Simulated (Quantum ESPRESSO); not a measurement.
The system is Cu.

```
CELL_PARAMETERS angstrom
-1.64000 1.64000 1.00000
1.64000 -1.64000 1.00000
1.64000 1.64000 -1.00000
ATOMIC_POSITIONS crystal
Cu 0.00000 0.00000 0.00000
```

The cell was built by a generator and needn't be a form met in nature.

Base run:

| Item | Value |
| --- | --- |
| Program | Quantum ESPRESSO 7.5 |
| Functional | LDA |
| Potentials or basis | GBRV 1.5 LDA |
| Cutoff | 762 eV |
| Density cutoff | 6095 eV |
| k mesh | 16 × 16 × 20 |
| Occupations | methfessel-paxton, width 0.1 eV |
| Spin | no spin polarisation |

Its results: band gap on the k mesh none (metal or under the smearing width); pressure 37.4 GPa.

The run is repeated on the same cell with these changes: functional from LDA to PBEsol; potentials or basis from GBRV 1.5 LDA to GBRV 1.5 PBEsol. What comes out?

Band gap on the k mesh none (metal or under the smearing width); pressure 44.9 GPa.

Caveats: the pressure on the cell as given is tens of GPa.

Wall time of the runs: PBEsol single point, 2.6 min on one thread of Intel Xeon Platinum 8488C (Sapphire Rapids); LDA single point, 3.4 min on one thread of Arm Neoverse V2. Launch command: `OMP_NUM_THREADS=1 pw.x -in pw.in > pw.out`. Each time covers all that its run computed. The hosts were shared with other jobs.
